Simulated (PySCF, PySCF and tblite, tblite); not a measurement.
# C₆H₉N: conformers and averaged spectra

Aim: find the conformers of C₆H₉N (`N#CC1CCCC1`), weigh them, and average their properties.

Computed with tblite 0.8.0 (tight binding) and PySCF 2.14.0 (DFT, with response routines of our own); each step states its level. Atoms count from 0 throughout.

### Step 1. The molecule as given

16 atoms, charge 0, multiplicity 1; geometry from: MMFF94s geometry.

Bonds of the start (Å): C1–C2 1.44, C2–C3 1.54, C2–C6 1.53, C2–H7 1.09, C3–C4 1.54, C3–H8 1.09, C3–H9 1.09, C4–C5 1.55, C4–H10 1.11, C4–H11 1.11, C5–C6 1.53, C5–H12 1.10, C5–H13 1.11, C6–H14 1.09, C6–H15 1.09, N0–C1 1.14.

### Step 2. GFN2-xTB relaxation, conformer 1

What the job is given:

```
{"job": {"xc": "GFN2-xTB", "basis": "xTB", "kind": "relax"}, "charge": 0, "multiplicity": 1}
N      2.584100     1.054400     1.034600
C      1.833900     0.685500     0.254300
C      0.882300     0.214500    -0.722400
C      0.397000    -1.198600    -0.363000
C     -0.712600    -0.987100     0.686100
C     -1.082700     0.518400     0.619100
C     -0.408100     1.040200    -0.653200
H      1.357600     0.253100    -1.707400
H     -0.009800    -1.667100    -1.264400
H      1.207400    -1.827300     0.012000
H     -0.350200    -1.251700     1.696200
H     -1.583100    -1.630900     0.464400
H     -2.174200     0.685300     0.605300
H     -0.666900     1.051500     1.495200
H     -0.219900     2.115200    -0.616500
H     -1.017500     0.819400    -1.535300
```

The run is started by

```
$ OMP_NUM_THREADS=1 python ens_run.py task.json out
```

This one command runs the whole study; its stages follow in the order run.

Output:

```text
step      E/eV     max force
  0    -553.23300    0.503
  1    -553.24503    0.245
  2    -553.25034    0.177
  3    -553.25028    0.622
  4    -553.25191    0.056
  5    -553.25224    0.045
  6    -553.25261    0.036
  7    -553.25275    0.031
  8    -553.25292    0.023
  9    -553.25298    0.022
 10    -553.25301    0.016
 11    -553.25304    0.016
 12    -553.25308    0.022
 13    -553.25313    0.020
 14    -553.25318    0.019
 15    -553.25325    0.022
 16    -553.25334    0.035
 17    -553.25344    0.040
 18    -553.25352    0.027
 19    -553.25356    0.014
 20    -553.25359    0.016
 21    -553.25363    0.023
 22    -553.25368    0.023
 23    -553.25371    0.013
 24    -553.25372    0.011
 25    -553.25374    0.016
 26    -553.25377    0.025
 27    -553.25381    0.028
 28    -553.25384    0.020
 29    -553.25386    0.011
 30    -553.25388    0.011
 31    -553.25390    0.012
 32    -553.25392    0.015
 33    -553.25393    0.014
 34    -553.25395    0.013
 35    -553.25397    0.011
 36    -553.25399    0.011
 37    -553.25399    0.008
 38    -553.25400    0.005
 39    -553.25400    0.005
 40    -553.25401    0.009
 41    -553.25402    0.010
 42    -553.25402    0.007
 43    -553.25403    0.006
 44    -553.25403    0.006
 45    -553.25404    0.009
 46    -553.25405    0.010
 47    -553.25407    0.014
 48    -553.25409    0.018
 49    -553.25413    0.022
 50    -553.25419    0.031
 51    -553.25431    0.049
 52    -553.25451    0.062
 53    -553.25482    0.060
 54    -553.25538    0.069
 55    -553.25617    0.074
 56    -553.25704    0.147
 57    -553.25500    0.278
 58    -553.25841    0.167
 59    -553.25341    0.203
 60    -553.26033    0.065
 61    -553.26098    0.078
 62    -553.26160    0.082
 63    -553.26276    0.091
 64    -553.26349    0.076
 65    -553.26415    0.272
 66    -553.26505    0.111
 67    -553.26574    0.061
 68    -553.26576    0.154
 69    -553.26718    0.069
 70    -553.26775    0.051
 71    -553.26901    0.145
 72    -553.26958    0.076
 73    -553.27021    0.049
 74    -553.27108    0.150
 75    -553.27150    0.054
 76    -553.27174    0.072
 77    -553.27201    0.117
 78    -553.27227    0.048
 79    -553.27261    0.030
 80    -553.27284    0.051
 81    -553.27301    0.041
 82    -553.27315    0.033
 83    -553.27331    0.035
 84    -553.27352    0.050
 85    -553.27369    0.052
 86    -553.27389    0.031
 87    -553.27408    0.041
 88    -553.27424    0.039
 89    -553.27440    0.038
 90    -553.27456    0.030
 91    -553.27469    0.027
 92    -553.27482    0.030
 93    -553.27491    0.026
 94    -553.27500    0.016
 95    -553.27504    0.016
 96    -553.27508    0.017
 97    -553.27510    0.010
 98    -553.27511    0.011
 99    -553.27512    0.009
100    -553.27513    0.007
101    -553.27513    0.007
102    -553.27514    0.009
103    -553.27515    0.009
104    -553.27515    0.008
105    -553.27515    0.004
106    -553.27516    0.003
```

Gain 0.042 eV; displacement 0.59 Å root mean square.

GFN2-xTB relaxation, conformer 2:

What the job is given:

```
{"job": {"xc": "GFN2-xTB", "basis": "xTB", "kind": "relax"}, "charge": 0, "multiplicity": 1}
N      3.299600     0.738000    -0.689900
C      2.281800     0.482700    -0.234900
C      0.991900     0.161800     0.313800
C     -0.068800     1.224100    -0.021000
C     -1.418900     0.486300     0.109400
C     -1.076700    -1.025000     0.155900
C      0.387200    -1.113400    -0.289000
H      1.091000     0.049800     1.400800
H      0.001200     2.094500     0.637900
H      0.083000     1.567800    -1.052100
H     -2.074300     0.726700    -0.748100
H     -1.950900     0.794500     1.029600
H     -1.170600    -1.407300     1.191900
H     -1.741000    -1.629400    -0.488200
H      0.463000    -1.070400    -1.383200
H      0.885000    -2.023400     0.059000
```

Output:

```text
step      E/eV     max force
  0    -553.22763    0.533
  1    -553.24196    0.262
  2    -553.24863    0.197
  3    -553.24991    0.242
  4    -553.24953    0.481
  5    -553.25081    0.048
  6    -553.25103    0.042
  7    -553.25136    0.070
  8    -553.25149    0.048
  9    -553.25160    0.019
 10    -553.25165    0.020
 11    -553.25169    0.019
 12    -553.25174    0.019
 13    -553.25182    0.029
 14    -553.25191    0.037
 15    -553.25200    0.035
 16    -553.25211    0.024
 17    -553.25221    0.020
 18    -553.25228    0.016
 19    -553.25232    0.017
 20    -553.25235    0.018
 21    -553.25240    0.018
 22    -553.25245    0.020
 23    -553.25249    0.015
 24    -553.25252    0.016
 25    -553.25255    0.018
 26    -553.25260    0.018
 27    -553.25267    0.022
 28    -553.25273    0.019
 29    -553.25277    0.013
 30    -553.25280    0.013
 31    -553.25283    0.017
 32    -553.25285    0.013
 33    -553.25286    0.008
 34    -553.25287    0.009
 35    -553.25289    0.009
 36    -553.25289    0.008
 37    -553.25290    0.006
 38    -553.25290    0.004
 39    -553.25290    0.004
```

Relaxing gained 0.025 eV and moved the atoms by 0.03 Å on average (rms).

### Step 3. Shieldings, conformer 1: KT2/pcSseg-1 in chloroform

What the job is given:

```
{"job": {"xc": "KT2", "basis": "pcSseg-1", "solvent": "chloroform", "kind": "nmr", "pop": true}, "charge": 0, "multiplicity": 1}
N      2.963768     1.237392     0.231942
C      2.019140     0.769462    -0.211510
C      0.816508     0.181730    -0.744923
C      0.514927    -1.163866    -0.039459
C     -0.935350    -1.052568     0.433929
C     -1.104368     0.436474     0.718499
C     -0.400874     1.093172    -0.466156
H      0.963683     0.045564    -1.820467
H      0.669647    -2.010026    -0.707374
H      1.179470    -1.286398     0.817919
H     -1.130766    -1.673763     1.306235
H     -1.615905    -1.354710    -0.364196
H     -2.148217     0.736167     0.797759
H     -0.595059     0.698032     1.647575
H     -0.099885     2.119918    -0.258845
H     -1.059436     1.098332    -1.335850
```

Output:

```text
coarse grid: 13160 points
cycle   1  E = -293.7437453215  dE =  7.105e-01  |g| = 5.598e-01  |ddm| = 3.618e+00
cycle   2  E = -293.5511296110  dE =  1.926e-01  |g| = 1.061e+00  |ddm| = 1.523e+00
cycle   3  E = -293.8078262552  dE = -2.567e-01  |g| = 2.791e-01  |ddm| = 1.042e+00
cycle   4  E = -293.8257373955  dE = -1.791e-02  |g| = 6.622e-02  |ddm| = 2.379e-01
cycle   5  E = -293.8267281740  dE = -9.908e-04  |g| = 1.157e-02  |ddm| = 7.151e-02
cycle   6  E = -293.8267596176  dE = -3.144e-05  |g| = 3.668e-03  |ddm| = 1.677e-02
cycle   7  E = -293.8267632385  dE = -3.621e-06  |g| = 3.647e-04  |ddm| = 4.702e-03
final grid: 126592 points
cycle   8  E = -293.8184019586  dE = -2.678e-04  |g| = 1.393e-02  |ddm| = 6.134e-02
cycle   9  E = -293.8183531717  dE =  4.879e-05  |g| = 1.928e-02  |ddm| = 2.941e-02
cycle  10  E = -293.8184488620  dE = -9.569e-05  |g| = 2.552e-03  |ddm| = 1.844e-02
cycle  11  E = -293.8184502138  dE = -1.352e-06  |g| = 1.034e-03  |ddm| = 3.224e-03
cycle  12  E = -293.8184504004  dE = -1.866e-07  |g| = 4.870e-04  |ddm| = 1.001e-03
cycle  13  E = -293.8184504550  dE = -5.463e-08  |g| = 5.930e-05  |ddm| = 3.876e-04
cycle  14  E = -293.8184504560  dE = -9.119e-10  |g| = 8.399e-06  |ddm| = 7.170e-05
converged SCF energy = -293.8184504560

GIAO shielding tensors (ppm)
atom      isotropic    diamagn.    paramagn.     s11        s22        s33       span
  0 N        9.392     343.597    -334.206   -140.881   -116.212    285.268    426.148
  1 C       63.119     259.960    -196.841    -58.077    -45.362    292.795    350.872
  2 C      159.293     251.901     -92.608    136.517    169.316    172.047     35.530
  3 C      149.382     248.186     -98.804    118.880    157.993    171.272     52.392
  4 C      153.194     249.353     -96.160    127.131    161.999    170.451     43.320
  5 C      153.949     248.921     -94.972    129.921    163.038    168.888     38.967
  6 C      147.934     248.273    -100.338    118.356    158.987    166.460     48.105
  7 H       28.546      29.169      -0.623     24.848     25.751     35.039     10.191
  8 H       29.129      29.545      -0.415     24.275     27.492     35.621     11.346
  9 H       29.712      30.768      -1.056     24.542     29.162     35.433     10.891
 10 H       29.481      29.563      -0.082     24.900     26.776     36.766     11.866
 11 H       30.170      30.610      -0.440     25.308     27.882     37.319     12.012
 12 H       29.617      29.535       0.082     24.914     26.878     37.060     12.145
 13 H       29.933      31.047      -1.114     25.902     27.779     36.118     10.216
 14 H       29.347      30.239      -0.892     24.915     27.851     35.274     10.359
 15 H       29.634      30.432      -0.798     24.507     27.766     36.629     12.122
```

Wall time 20 s (1 thread of Arm Neoverse V1, shared host); peak memory 0.87 GiB.

This run: HOMO -7.74 eV, LUMO -0.28 eV; dipole 5.05 D.

### Step 4. Single-point energy, conformer 1: PBE0/def2-SVP in chloroform

The job, as its differences from that of step 3:

```diff
@@ -1,2 +1,2 @@
-{"job": {"xc": "KT2", "basis": "pcSseg-1", "solvent": "chloroform", "kind": "nmr", "pop": true}, "charge": 0, "multiplicity": 1}
+{"job": {"xc": "PBE0", "basis": "def2-SVP", "solvent": "chloroform", "kind": "sp"}, "charge": 0, "multiplicity": 1}
 N      2.963768     1.237392     0.231942
```

Output:

```text
coarse grid: 13160 points
cycle   1  E = -288.1541875949  dE =  8.474e-01  |g| = 4.445e-01  |ddm| = 4.233e+00
cycle   2  E = -288.0692041222  dE =  8.498e-02  |g| = 7.745e-01  |ddm| = 1.095e+00
cycle   3  E = -288.2008424326  dE = -1.316e-01  |g| = 1.203e-01  |ddm| = 6.472e-01
cycle   4  E = -288.2041136967  dE = -3.271e-03  |g| = 3.812e-02  |ddm| = 1.479e-01
cycle   5  E = -288.2044462330  dE = -3.325e-04  |g| = 6.984e-03  |ddm| = 5.019e-02
cycle   6  E = -288.2044584634  dE = -1.223e-05  |g| = 1.273e-03  |ddm| = 1.108e-02
cycle   7  E = -288.2044588662  dE = -4.028e-07  |g| = 2.442e-04  |ddm| = 2.208e-03
final grid: 126592 points
cycle   8  E = -288.2457940056  dE = -3.605e-05  |g| = 7.154e-03  |ddm| = 4.456e-02
cycle   9  E = -288.2457893853  dE =  4.620e-06  |g| = 8.433e-03  |ddm| = 1.685e-02
cycle  10  E = -288.2458076269  dE = -1.824e-05  |g| = 6.910e-04  |ddm| = 9.829e-03
cycle  11  E = -288.2458077064  dE = -7.952e-08  |g| = 3.985e-04  |ddm| = 1.095e-03
cycle  12  E = -288.2458077392  dE = -3.280e-08  |g| = 8.893e-05  |ddm| = 3.350e-04
cycle  13  E = -288.2458077411  dE = -1.844e-09  |g| = 1.600e-05  |ddm| = 1.051e-04
cycle  14  E = -288.2458077412  dE = -6.355e-11  |g| = 3.018e-06  |ddm| = 2.900e-05
converged SCF energy = -288.2458077412
```

It took 7.9 s on 1 thread of Arm Neoverse V1, shared host; peak memory 0.71 GiB.

Key values: HOMO -8.98 eV, LUMO 0.99 eV; dipole 4.87 D.

### Step 5. Shieldings, conformer 2: KT2/pcSseg-1 in chloroform

What the job is given:

```
{"job": {"xc": "KT2", "basis": "pcSseg-1", "solvent": "chloroform", "kind": "nmr", "pop": false}, "charge": 0, "multiplicity": 1}
N      3.282792     0.738240    -0.735742
C      2.273900     0.483841    -0.260960
C      0.994298     0.163719     0.311803
C     -0.072467     1.225176    -0.005717
C     -1.415043     0.482707     0.104433
C     -1.079010    -1.018942     0.147655
C      0.386611    -1.118927    -0.271606
H      1.113413     0.058163     1.396228
H     -0.009952     2.076153     0.671126
H      0.079126     1.592613    -1.022137
H     -2.049515     0.717759    -0.749128
H     -1.951405     0.781371     1.004669
H     -1.194673    -1.400978     1.163066
H     -1.726184    -1.602770    -0.504718
H      0.477954    -1.101898    -1.359240
H      0.872693    -2.019091     0.102278
```

Output:

```text
coarse grid: 13160 points
cycle   1  E = -293.7448676806  dE =  7.052e-01  |g| = 5.559e-01  |ddm| = 3.662e+00
cycle   2  E = -293.5557877917  dE =  1.891e-01  |g| = 1.055e+00  |ddm| = 1.555e+00
cycle   3  E = -293.8080889903  dE = -2.523e-01  |g| = 2.772e-01  |ddm| = 1.069e+00
cycle   4  E = -293.8257317356  dE = -1.764e-02  |g| = 6.711e-02  |ddm| = 2.426e-01
cycle   5  E = -293.8267557289  dE = -1.024e-03  |g| = 1.263e-02  |ddm| = 7.375e-02
cycle   6  E = -293.8267949542  dE = -3.923e-05  |g| = 3.334e-03  |ddm| = 1.827e-02
cycle   7  E = -293.8267979292  dE = -2.975e-06  |g| = 2.613e-04  |ddm| = 4.382e-03
final grid: 126592 points
cycle   8  E = -293.8182816320  dE = -2.659e-04  |g| = 1.343e-02  |ddm| = 6.621e-02
cycle   9  E = -293.8182422242  dE =  3.941e-05  |g| = 1.807e-02  |ddm| = 2.900e-02
cycle  10  E = -293.8183245023  dE = -8.228e-05  |g| = 2.833e-03  |ddm| = 1.754e-02
cycle  11  E = -293.8183261474  dE = -1.645e-06  |g| = 1.138e-03  |ddm| = 2.704e-03
cycle  12  E = -293.8183264015  dE = -2.541e-07  |g| = 4.402e-04  |ddm| = 1.176e-03
cycle  13  E = -293.8183264457  dE = -4.421e-08  |g| = 5.281e-05  |ddm| = 4.252e-04
cycle  14  E = -293.8183264464  dE = -7.220e-10  |g| = 1.033e-05  |ddm| = 6.457e-05
converged SCF energy = -293.8183264464

GIAO shielding tensors (ppm)
atom      isotropic    diamagn.    paramagn.     s11        s22        s33       span
  0 N        6.140     343.557    -337.417   -138.399   -135.333    292.152    430.551
  1 C       66.308     258.178    -191.870    -48.161    -45.300    292.386    340.547
  2 C      155.468     251.636     -96.168    132.808    160.117    173.481     40.673
  3 C      149.799     248.358     -98.559    116.336    158.345    174.717     58.381
  4 C      159.219     248.512     -89.293    127.455    173.821    176.382     48.927
  5 C      156.043     248.730     -92.687    126.332    167.980    173.817     47.485
  6 C      147.208     248.462    -101.254    117.881    155.218    168.524     50.643
  7 H       29.083      29.894      -0.812     25.129     27.117     35.002      9.874
  8 H       29.225      29.663      -0.438     24.436     27.755     35.484     11.048
  9 H       29.783      30.919      -1.136     24.718     29.130     35.501     10.784
 10 H       29.600      29.765      -0.166     24.566     27.691     36.542     11.975
 11 H       29.696      29.658       0.038     24.440     27.766     36.883     12.444
 12 H       29.865      30.171      -0.305     24.700     27.952     36.944     12.244
 13 H       29.529      29.389       0.140     24.807     27.238     36.542     11.734
 14 H       29.947      31.070      -1.124     25.504     28.848     35.488      9.984
 15 H       29.310      29.736      -0.426     24.737     27.504     35.689     10.953
```

Run time: 17 s. Hardware: 1 thread of Arm Neoverse V1, shared host; peak memory 0.91 GiB.

Key values: HOMO -7.74 eV, LUMO -0.16 eV; dipole 5.12 D.

### Step 6. Single-point energy, conformer 2: PBE0/def2-SVP in chloroform

The job, as its differences from that of step 5:

```diff
@@ -1,2 +1,2 @@
-{"job": {"xc": "KT2", "basis": "pcSseg-1", "solvent": "chloroform", "kind": "nmr", "pop": false}, "charge": 0, "multiplicity": 1}
+{"job": {"xc": "PBE0", "basis": "def2-SVP", "solvent": "chloroform", "kind": "sp"}, "charge": 0, "multiplicity": 1}
 N      3.282792     0.738240    -0.735742
```

Output:

```text
coarse grid: 13160 points
cycle   1  E = -288.1557801616  dE =  8.408e-01  |g| = 4.400e-01  |ddm| = 4.209e+00
cycle   2  E = -288.0717515681  dE =  8.403e-02  |g| = 7.701e-01  |ddm| = 1.127e+00
cycle   3  E = -288.2015564056  dE = -1.298e-01  |g| = 1.173e-01  |ddm| = 6.659e-01
cycle   4  E = -288.2046628486  dE = -3.106e-03  |g| = 3.814e-02  |ddm| = 1.411e-01
cycle   5  E = -288.2049970553  dE = -3.342e-04  |g| = 7.435e-03  |ddm| = 4.853e-02
cycle   6  E = -288.2050111060  dE = -1.405e-05  |g| = 1.199e-03  |ddm| = 1.182e-02
cycle   7  E = -288.2050114591  dE = -3.531e-07  |g| = 2.312e-04  |ddm| = 2.002e-03
final grid: 126592 points
cycle   8  E = -288.2462989814  dE = -3.212e-05  |g| = 7.544e-03  |ddm| = 4.564e-02
cycle   9  E = -288.2462929828  dE =  5.999e-06  |g| = 9.065e-03  |ddm| = 1.758e-02
cycle  10  E = -288.2463141276  dE = -2.114e-05  |g| = 9.214e-04  |ddm| = 1.016e-02
cycle  11  E = -288.2463142714  dE = -1.438e-07  |g| = 4.818e-04  |ddm| = 1.250e-03
cycle  12  E = -288.2463143212  dE = -4.975e-08  |g| = 6.952e-05  |ddm| = 3.926e-04
cycle  13  E = -288.2463143223  dE = -1.164e-09  |g| = 1.358e-05  |ddm| = 1.070e-04
cycle  14  E = -288.2463143224  dE = -4.604e-11  |g| = 2.603e-06  |ddm| = 2.358e-05
converged SCF energy = -288.2463143224
```

Wall time 8.1 s (1 thread of Arm Neoverse V1, shared host); peak memory 0.71 GiB.

Key values: HOMO -8.98 eV, LUMO 1.14 eV; dipole 4.94 D.

### Step 7. Couplings, conformer 1: B3LYP/6-31G*+pcJ-1

What the job is given:

```
{"job": {"xc": "B3LYP", "basis": {"default": "6-31G*", "H": "pcJ-1"}, "nuclei": ["H", "F", "P", "Si", "B"], "kind": "j"}, "charge": 0, "multiplicity": 1}
N      2.963768     1.237392     0.231942
C      2.019140     0.769462    -0.211510
C      0.816508     0.181730    -0.744923
C      0.514927    -1.163866    -0.039459
C     -0.935350    -1.052568     0.433929
C     -1.104368     0.436474     0.718499
C     -0.400874     1.093172    -0.466156
H      0.963683     0.045564    -1.820467
H      0.669647    -2.010026    -0.707374
H      1.179470    -1.286398     0.817919
H     -1.130766    -1.673763     1.306235
H     -1.615905    -1.354710    -0.364196
H     -2.148217     0.736167     0.797759
H     -0.595059     0.698032     1.647575
H     -0.099885     2.119918    -0.258845
H     -1.059436     1.098332    -1.335850
```

Output:

```text
coarse grid: 13160 points
cycle   1  E = -288.7830320843  dE =  8.650e-01  |g| = 5.328e-01  |ddm| = 3.570e+00
cycle   2  E = -288.6288632576  dE =  1.542e-01  |g| = 9.912e-01  |ddm| = 1.493e+00
cycle   3  E = -288.8477198799  dE = -2.189e-01  |g| = 2.021e-01  |ddm| = 1.010e+00
cycle   4  E = -288.8570298158  dE = -9.310e-03  |g| = 5.248e-02  |ddm| = 2.044e-01
cycle   5  E = -288.8576528199  dE = -6.230e-04  |g| = 1.030e-02  |ddm| = 6.352e-02
cycle   6  E = -288.8576795934  dE = -2.677e-05  |g| = 1.960e-03  |ddm| = 1.354e-02
cycle   7  E = -288.8576805876  dE = -9.943e-07  |g| = 2.721e-04  |ddm| = 2.799e-03
final grid: 126592 points
cycle   8  E = -288.8041050344  dE = -4.561e-05  |g| = 6.302e-03  |ddm| = 2.914e-02
cycle   9  E = -288.8040979178  dE =  7.117e-06  |g| = 8.272e-03  |ddm| = 1.346e-02
cycle  10  E = -288.8041150205  dE = -1.710e-05  |g| = 1.608e-03  |ddm| = 8.224e-03
cycle  11  E = -288.8041155155  dE = -4.950e-07  |g| = 6.157e-04  |ddm| = 1.831e-03
cycle  12  E = -288.8041155961  dE = -8.061e-08  |g| = 8.552e-05  |ddm| = 5.033e-04
cycle  13  E = -288.8041155980  dE = -1.850e-09  |g| = 2.149e-05  |ddm| = 1.131e-04
cycle  14  E = -288.8041155981  dE = -1.123e-10  |g| = 4.953e-06  |ddm| = 2.624e-05
converged SCF energy = -288.8041155981

Indirect spin-spin couplings (Hz)
  i      j    bonds     total        FC       PSO       DSO        SD
  7 H    8 H    3     11.530    11.242    -0.300     0.589         -
  7 H    9 H    3      6.799     7.443     1.464    -2.108         -
  7 H   10 H    4     -1.358    -0.814     1.328    -1.872         -
  7 H   11 H    4     -0.275    -0.218     0.165    -0.222         -
  7 H   13 H    4     -1.191    -0.616     1.368    -1.943         -
  7 H   14 H    3      1.089     1.495     1.001    -1.408         -
  7 H   15 H    3     12.509    12.206    -0.364     0.667         -
  8 H    9 H    2    -14.405   -14.112     1.773    -2.066         -
  8 H   10 H    3      0.226     0.600     0.833    -1.208         -
  8 H   11 H    3      9.286     9.183    -0.079     0.182         -
  8 H   12 H    4      0.798     1.330     1.311    -1.843         -
  8 H   13 H    4     -0.928    -0.355     1.285    -1.859         -
  8 H   14 H    4     -1.051    -0.474     1.402    -1.979         -
  8 H   15 H    4     -0.462    -0.187     0.618    -0.893         -
  9 H   10 H    3      8.536     8.396    -0.109     0.250         -
  9 H   11 H    3     12.577    13.420     1.725    -2.568         -
  9 H   12 H    4     -1.088    -0.546     1.226    -1.768         -
  9 H   14 H    4     -0.307     0.081     0.872    -1.261         -
  9 H   15 H    4     -0.920    -0.335     1.400    -1.986         -
 10 H   11 H    2    -12.852   -12.486     1.890    -2.256         -
 10 H   12 H    3      0.524     0.827     0.683    -0.986         -
 10 H   13 H    3      6.235     6.217     0.091    -0.074         -
 10 H   14 H    4      0.954     1.485     1.329    -1.860         -
 10 H   15 H    4     -0.893    -0.336     1.239    -1.795         -
 11 H   12 H    3      6.085     6.074     0.111    -0.100         -
 11 H   13 H    3     13.254    14.161     1.832    -2.739         -
 11 H   14 H    4     -0.862    -0.309     1.246    -1.799         -
 12 H   13 H    2    -12.887   -12.531     1.871    -2.228         -
 12 H   14 H    3      0.298     0.601     0.712    -1.014         -
 12 H   15 H    3      7.023     6.956     0.028     0.038         -
 13 H   14 H    3      7.767     7.667    -0.059     0.159         -
 13 H   15 H    3     13.201    14.083     1.790    -2.672         -
 14 H   15 H    2    -13.850   -13.536     1.800    -2.114         -
```

Wall time 26 s (1 thread of Arm Neoverse V1, shared host); peak memory 0.92 GiB.

Key values: HOMO -8.49 eV, LUMO 0.53 eV; dipole 4.07 D.

(Continued in part 2 of 2.)
